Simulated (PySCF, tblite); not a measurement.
# C₃H₉F₃GeSi: geometry, infrared bands and NMR shifts

Wanted: the infrared bands and NMR shifts of C₃H₉F₃GeSi (`[F][Ge]([F])([F])[CH2]CC[SiH3]`), by calculation.

Computed with tblite 0.8.0 and PySCF 2.14.0, with density-fitted response routines of our own, on a single molecule in the gas phase. Atoms count from 0, in the outputs and in this text.

## (1) Starting geometry

17 atoms, charge 0, multiplicity 1; geometry from: force field or distance geometry start.

Bonds of the start (Å): F0–Ge1 1.75, Ge1–F2 1.74, Ge1–F3 1.74, Ge1–C4 1.95, C4–C5 1.52, C5–C6 1.49, C6–Si7 1.87, C4–H8 1.09, C4–H9 1.13, C5–H10 1.10, C5–H11 1.13, C6–H12 1.12, C6–H13 1.12, Si7–H14 1.47, Si7–H15 1.45, Si7–H16 1.49.

## (2) Relaxing the molecule with GFN2-xTB

What the job is given:

```
{"job": {"kind": "relax", "xc": "GFN2-xTB", "basis": "xTB"}, "charge": 0, "multiplicity": 1}
F     -2.244500    -1.613300    -0.177900
Ge    -2.054200    -0.145600     0.762200
F     -3.612400     0.617300     0.854100
F     -1.450000    -0.484900     2.354400
C     -0.758000     1.023500    -0.105800
C      0.167700     0.207900    -0.985700
C      0.917600    -0.784000    -0.162100
Si     1.980600    -0.041000     1.189900
H     -0.241100     1.642200     0.634700
H     -1.390200     1.648800    -0.807600
H      0.801400     0.922900    -1.538200
H     -0.507600    -0.359500    -1.685800
H      1.528600    -1.485900    -0.783700
H      0.165100    -1.426000     0.368000
H      1.145700     0.921800     1.931300
H      3.216800     0.521700     0.672900
H      2.327400    -1.154000     2.118700
```

The run is started by

```
OMP_NUM_THREADS=1 python probes_run.py task.json out
```

One launch serves the whole session: the jobs run in the order shown.

The program printed:

```text
step      E/eV     max force
  0    -788.59624    1.816
  1    -788.72398    0.597
  2    -788.77226    0.701
  3    -788.82248    0.787
  4    -788.88571    0.578
  5    -788.92710    0.487
  6    -788.95873    0.401
  7    -788.98202    0.416
  8    -788.99629    0.374
  9    -789.00689    0.251
 10    -789.01698    0.243
 11    -789.02554    0.276
 12    -789.03200    0.191
 13    -789.03590    0.183
 14    -789.03832    0.127
 15    -789.04050    0.118
 16    -789.04245    0.099
 17    -789.04398    0.091
 18    -789.04522    0.089
 19    -789.04659    0.099
 20    -789.04845    0.115
 21    -789.05066    0.108
 22    -789.05267    0.113
 23    -789.05424    0.093
 24    -789.05569    0.084
 25    -789.05720    0.110
 26    -789.05864    0.120
 27    -789.05977    0.072
 28    -789.06063    0.076
 29    -789.06147    0.069
 30    -789.06239    0.102
 31    -789.06322    0.085
 32    -789.06388    0.069
 33    -789.06448    0.063
 34    -789.06517    0.064
 35    -789.06592    0.078
 36    -789.06656    0.056
 37    -789.06698    0.044
 38    -789.06730    0.046
 39    -789.06764    0.048
 40    -789.06803    0.065
 41    -789.06840    0.054
 42    -789.06867    0.046
 43    -789.06889    0.044
 44    -789.06912    0.044
 45    -789.06944    0.062
 46    -789.06983    0.059
 47    -789.07020    0.042
 48    -789.07056    0.050
 49    -789.07096    0.046
 50    -789.07145    0.064
 51    -789.07201    0.054
 52    -789.07257    0.060
 53    -789.07314    0.075
 54    -789.07383    0.079
 55    -789.07481    0.079
 56    -789.07599    0.076
 57    -789.07705    0.076
 58    -789.07808    0.070
 59    -789.07911    0.095
 60    -789.07970    0.160
 61    -789.08076    0.075
 62    -789.08135    0.043
 63    -789.08207    0.059
 64    -789.08300    0.097
 65    -789.08417    0.118
 66    -789.08542    0.094
 67    -789.08652    0.056
 68    -789.08687    0.048
 69    -789.08719    0.067
 70    -789.08754    0.064
 71    -789.08797    0.039
 72    -789.08814    0.035
 73    -789.08837    0.027
 74    -789.08848    0.025
 75    -789.08855    0.020
 76    -789.08859    0.014
 77    -789.08864    0.016
 78    -789.08870    0.022
 79    -789.08877    0.031
 80    -789.08884    0.028
 81    -789.08889    0.015
 82    -789.08892    0.010
```

Along the way: (not every step is listed)

| step | energy from step 0 (eV) | largest force (eV/Å) |
| --- | --- | --- |
| 0 | 0.0000 | 1.8157 |
| 1 | -0.1277 | 0.5970 |
| 2 | -0.1760 | 0.7014 |
| 3 | -0.2262 | 0.7874 |
| 4 | -0.2895 | 0.5783 |
| 5 | -0.3309 | 0.4872 |
| 6 | -0.3625 | 0.4010 |
| 7 | -0.3858 | 0.4158 |
| 8 | -0.4001 | 0.3743 |
| 14 | -0.4421 | 0.1270 |
| 20 | -0.4522 | 0.1149 |
| 26 | -0.4624 | 0.1200 |
| 32 | -0.4676 | 0.0692 |
| 38 | -0.4711 | 0.0461 |
| 44 | -0.4729 | 0.0440 |
| 50 | -0.4752 | 0.0636 |
| 56 | -0.4798 | 0.0756 |
| 62 | -0.4851 | 0.0434 |
| 68 | -0.4906 | 0.0484 |
| 74 | -0.4922 | 0.0251 |
| 77 | -0.4924 | 0.0163 |
| 78 | -0.4925 | 0.0218 |
| 79 | -0.4925 | 0.0311 |
| 80 | -0.4926 | 0.0281 |
| 81 | -0.4927 | 0.0147 |
| 82 | -0.4927 | 0.0099 |

Distances of close pairs at the start and the end, largest changes first:

| bond | before (Å) | after (Å) | change (Å) |
| --- | --- | --- | --- |
| Ge1–C4 | 1.949 | 2.004 | +0.055 |
| C4–H9 | 1.133 | 1.090 | -0.043 |
| C5–C6 | 1.491 | 1.525 | +0.034 |
| C6–Si7 | 1.873 | 1.907 | +0.033 |
| C5–H11 | 1.126 | 1.094 | -0.032 |
| Si7–H16 | 1.491 | 1.461 | -0.029 |
| C6–H12 | 1.119 | 1.091 | -0.028 |
| C6–H13 | 1.122 | 1.096 | -0.027 |

The final coordinates are the input of the step that follows.

## (3) Infrared spectrum with GFN2-xTB

What the job is given:

```
{"job": {"kind": "ir", "xc": "GFN2-xTB", "basis": "xTB"}, "charge": 0, "multiplicity": 1}
F     -2.684592    -1.485299     0.015799
Ge    -2.086130    -0.037704     0.766775
F     -3.559951     0.812909     1.114198
F     -1.671198    -0.621598     2.347742
C     -0.747774     1.020104    -0.284988
C      0.238274     0.138847    -1.034303
C      0.951583    -0.855794    -0.124598
Si     1.960166    -0.065453     1.287668
H     -0.241815     1.669240     0.427392
H     -1.328057     1.638063    -0.970363
H      0.971480     0.791067    -1.517316
H     -0.295030    -0.401768    -1.822306
H      1.608102    -1.472924    -0.740025
H      0.204955    -1.535261     0.301350
H      1.081818     0.460909     2.334150
H      2.734774     1.037006     0.701138
H      2.856397    -1.080314     1.837239
```

The program printed:

```text
mode    cm-1     km/mol
  1      26.8      0.50
  2      58.3      2.14
  3      78.6      3.63
  4      84.4      2.36
  5     114.9      0.78
  6     158.5      8.88
  7     161.4     15.19
  8     178.7     15.44
  9     202.2     53.98
 10     214.1      3.57
 11     280.0      3.33
 12     380.7     14.75
 13     442.7     77.74
 14     475.7    127.37
 15     476.7    136.15
 16     514.5     22.86
 17     543.0    114.11
 18     559.6     40.85
 19     693.4     23.63
 20     736.4     21.66
 21     766.8    152.19
 22     789.6    326.81
 23     796.2    222.10
 24     816.4    105.29
 25     940.7      5.16
 26     957.3      8.04
 27    1082.8     13.04
 28    1100.6     13.66
 29    1117.7      8.08
 30    1210.9      5.44
 31    1239.5      6.62
 32    1297.6      4.51
 33    1337.4      0.67
 34    1410.7      9.53
 35    1468.4      3.67
 36    1482.8      2.55
 37    2220.8    287.42
 38    2260.5    253.61
 39    2291.6    299.63
 40    2926.4     29.75
 41    2945.9     34.79
 42    2961.5     26.22
 43    2975.0     14.04
 44    2987.2     26.37
 45    2990.1     13.06
```

The strongest bands and the atoms that carry them (share of the mass-weighted mode):

| cm⁻¹ | km/mol | atoms |
| --- | --- | --- |
| 476 | 127.4 | F3 51 %, Ge1 24 %, F0 17 % |
| 477 | 136.2 | F2 48 %, F0 27 %, Ge1 25 % |
| 767 | 152.2 | H15 40 %, H16 40 % |
| 790 | 326.8 | H15 38 %, H14 37 %, H16 13 % |
| 796 | 222.1 | H14 52 %, H16 27 %, H15 13 % |
| 2221 | 287.4 | H15 97 % |
| 2260 | 253.6 | H14 97 % |
| 2292 | 299.6 | H16 97 % |

## (4) Nuclear shieldings: PBE0/pcSseg-1

Same as in step 3 but for these lines:

```diff
@@ -1,2 +1,2 @@
-{"job": {"kind": "ir", "xc": "GFN2-xTB", "basis": "xTB"}, "charge": 0, "multiplicity": 1}
+{"job": {"kind": "nmr", "xc": "PBE0", "basis": "pcSseg-1"}, "charge": 0, "multiplicity": 1}
 F     -2.684592    -1.485299     0.015799
```

Method: GIAO PBE0/pcSseg-1 NMR shielding, non-relativistic, gas phase.

The program printed:

```text
coarse grid: 67520 points
cycle   1  E = -2784.5792667145  dE = -2.109e-01  |g| = 1.338e+00  |ddm| = 3.782e+00
cycle   2  E = -2784.2567734100  dE =  3.225e-01  |g| = 2.010e+00  |ddm| = 1.917e+00
cycle   3  E = -2784.7930823383  dE = -5.363e-01  |g| = 1.807e-01  |ddm| = 1.243e+00
cycle   4  E = -2784.7972961720  dE = -4.214e-03  |g| = 8.191e-02  |ddm| = 1.643e-01
cycle   5  E = -2784.7984951287  dE = -1.199e-03  |g| = 1.035e-02  |ddm| = 6.731e-02
cycle   6  E = -2784.7985205611  dE = -2.543e-05  |g| = 2.909e-03  |ddm| = 1.187e-02
cycle   7  E = -2784.7985221978  dE = -1.637e-06  |g| = 5.785e-04  |ddm| = 2.284e-03
final grid: 141752 points
cycle   8  E = -2784.7985008719  dE = -1.111e-07  |g| = 7.654e-04  |ddm| = 2.155e-03
cycle   9  E = -2784.7985007610  dE =  1.109e-07  |g| = 1.142e-03  |ddm| = 1.130e-03
cycle  10  E = -2784.7985009716  dE = -2.106e-07  |g| = 9.677e-05  |ddm| = 6.494e-04
cycle  11  E = -2784.7985009732  dE = -1.598e-09  |g| = 1.720e-05  |ddm| = 7.710e-05
cycle  12  E = -2784.7985009733  dE = -6.276e-11  |g| = 4.802e-06  |ddm| = 1.688e-05
converged SCF energy = -2784.7985009733

GIAO shielding tensors (ppm)
atom      isotropic    diamagn.    paramagn.     s11        s22        s33       span
  0 F      317.886     477.687    -159.802    234.710    308.897    410.050    175.340
  1 Ge    1364.457    2755.027   -1390.570   1271.942   1291.043   1530.387    258.445
  2 F      306.107     475.072    -168.965    233.008    280.712    404.601    171.593
  3 F      299.057     478.317    -179.259    223.112    274.834    399.227    176.115
  4 C      152.662     256.048    -103.386    120.477    159.448    178.061     57.584
  5 C      162.581     248.410     -85.830    155.252    164.126    168.365     13.113
  6 C      171.999     254.905     -82.907    153.243    172.462    190.291     37.048
  7 Si     421.837     880.436    -458.600    388.156    414.809    462.545     74.390
  8 H       29.441      32.424      -2.983     25.647     28.481     34.195      8.549
  9 H       29.310      29.975      -0.665     23.433     28.229     36.269     12.836
 10 H       29.903      31.525      -1.622     24.985     27.809     36.914     11.929
 11 H       29.335      31.779      -2.444     24.696     27.618     35.691     10.995
 12 H       30.375      31.234      -0.858     24.894     27.799     38.433     13.538
 13 H       30.953      33.587      -2.634     26.373     31.195     35.290      8.917
 14 H       27.498      29.982      -2.485     23.040     28.536     30.917      7.877
 15 H       27.992      29.541      -1.549     24.649     25.911     33.414      8.765
 16 H       27.759      28.885      -1.126     24.377     24.994     33.907      9.530
```

Wall time 78 s (1 thread of Intel Xeon at 2.70GHz, shared host); peak memory 0.96 GiB.

Shifts follow as δ = σ(reference) − σ, with reference shieldings (ppm) from runs at the same level and on the same kind of geometry: 1H TMS 31.72, 13C TMS 186.9, 29Si TMS 349.2, 19F CFCl3 170.9, 73Ge GeMe4 1331. The references are single molecules in the gas phase, so shifts against H2O, NH3, PH3, H3PO4 or CFCl3 are not on the usual liquid scales and can be off by tens of ppm. Atoms listed in one row are averaged.

| atoms | environment | σ (ppm) | δ (ppm) |
| --- | --- | --- | --- |
| C4 | sp3 CH2 bonded to Ge | 152.7 | 34.3 |
| C5 | sp3 CH2 | 162.6 | 24.3 |
| C6 | sp3 CH2 bonded to Si | 172.0 | 14.9 |
| H14, H15, H16 | hydrogen on a silicon bonded to C | 27.75 | 3.97 |
| H8, H9 | hydrogen on an sp3 CH2 bonded to Ge | 29.38 | 2.34 |
| H10, H11 | hydrogen on an sp3 CH2 | 29.62 | 2.10 |
| H12, H13 | hydrogen on an sp3 CH2 bonded to Si | 30.66 | 1.05 |
| F0, F2, F3 | fluorine bonded to Ge | 307.7 | -136.7 |
| Ge1 | germanium bonded to C, 3 F | 1364 | -33 |
| Si7 | silicon bonded to C, 3 H | 421.8 | -72.7 |

Charges from the same density, by scheme (e):

| atoms | Mulliken | IAO | Hirshfeld | ESP fit |
| --- | --- | --- | --- | --- |
| F0, F2, F3 | -0.48 | -0.51 | -0.24 | -0.35 |
| Ge1 | 1.51 | 1.60 | 0.65 | 1.06 |
| C4 | -0.53 | -0.50 | -0.11 | -0.42 |
| C5 | -0.20 | -0.24 | -0.06 | 0.00 |
| C6 | -0.56 | -0.53 | -0.15 | -0.28 |
| Si7 | 0.46 | 0.58 | 0.31 | 0.40 |

Mayer bond orders: F0–Ge1 0.81, Ge1–F2 0.82, Ge1–F3 0.81, Ge1–C4 0.95, C4–C5 1.02, C5–C6 1.03, C6–Si7 0.90.

The fields below are evaluated on a grid from the run's orbitals.

Frontier orbitals at PBE0/pcSseg-1, with the share of their density that lies nearest to each atom:

| orbital | energy (eV) | lies on |
| --- | --- | --- |
| HOMO | -9.12 | C6 32 %; Si7 16 %; H11 12 % |
| LUMO | -0.56 | Ge1 23 %; C4 17 %; F0, F3 about 12 % each |

ELF in a plane through or near 4 of the atoms.

Ten even steps from '0' (0.00) to '9' (1.00):
```
0000000000000000000000000000
0000000000000000000000000000
0000000000000000000000000000
0000000000000002453100000000
0000036520000015787400000000
0000599984220027758300000000
0000899996231015776101210000
0000799981131001212123530000
0000389941273001166313430000
0000012224886202435111220000
0000000126866412531110000000
0000000001369654321000000000
0000000000145325100000000000
0000000000056588300000000000
0000000000166588400000000000
0000000000032134100000000000
0000000000000000000000000000
0000000000000000000000000000
0000000000000000000000000000
0000000000000000000000000000
```
The map spans 12.3 Å across and 9.8 Å up, centred on the molecule. Atoms in the plane (x, y in Å): Ge1 (2.0, 0.7), F3 (1.5, 2.3), C5 (-0.1, -1.3), H16 (-3.0, 1.5).

On the surface of density 0.002 e/bohr³ the electrostatic potential runs from -1.22 V near F2 to 1.93 V near Ge1.

## (5) Outcome

```
                                                                 quantity                       value
                                strongest single infrared mode (GFN2-xTB)        790 cm⁻¹, 327 km/mol
                                             zero-point energy (GFN2-xTB)               69.7 kcal/mol
                                   13C shifts against TMS (PBE0/pcSseg-1)        34.3, 24.3, 14.9 ppm
   1H shifts against TMS (PBE0/pcSseg-1, means over atoms taken as alike)  3.97, 2.34, 2.10, 1.05 ppm
19F shifts against CFCl3 (PBE0/pcSseg-1, means over atoms taken as alike)                  -136.7 ppm
                                73Ge shifts against GeMe4 (PBE0/pcSseg-1)                     -33 ppm
                                  29Si shifts against TMS (PBE0/pcSseg-1)                   -72.7 ppm
                                    surface potential, least and greatest          -1.22 V and 1.93 V
```

What this shows: Relaxing lowered the energy by 0.493 eV in 82 steps; the close pair that moved most is Ge1–C4, from 1.949 to 2.004 Å. All 45 modes are real, so the xTB geometry is a minimum. The strongest single mode, at 790 cm⁻¹, moves mainly H15 and H14. Unscaled tight-binding wavenumbers are off by several per cent, some by more. Its intensities can rank the bands wrongly. At PBE0/pcSseg-1: The widest tensor belongs to Ge1: span 258 ppm, with a paramagnetic part of -1391 ppm. At PBE0/pcSseg-1, counted by nearest atom on the grid, the HOMO lies on C6 32 %; Si7 16 %, the LUMO on Ge1 23 %; C4 17 %. Spin-orbit coupling is left out, which matters for shieldings and couplings at and beside the heavy atoms.
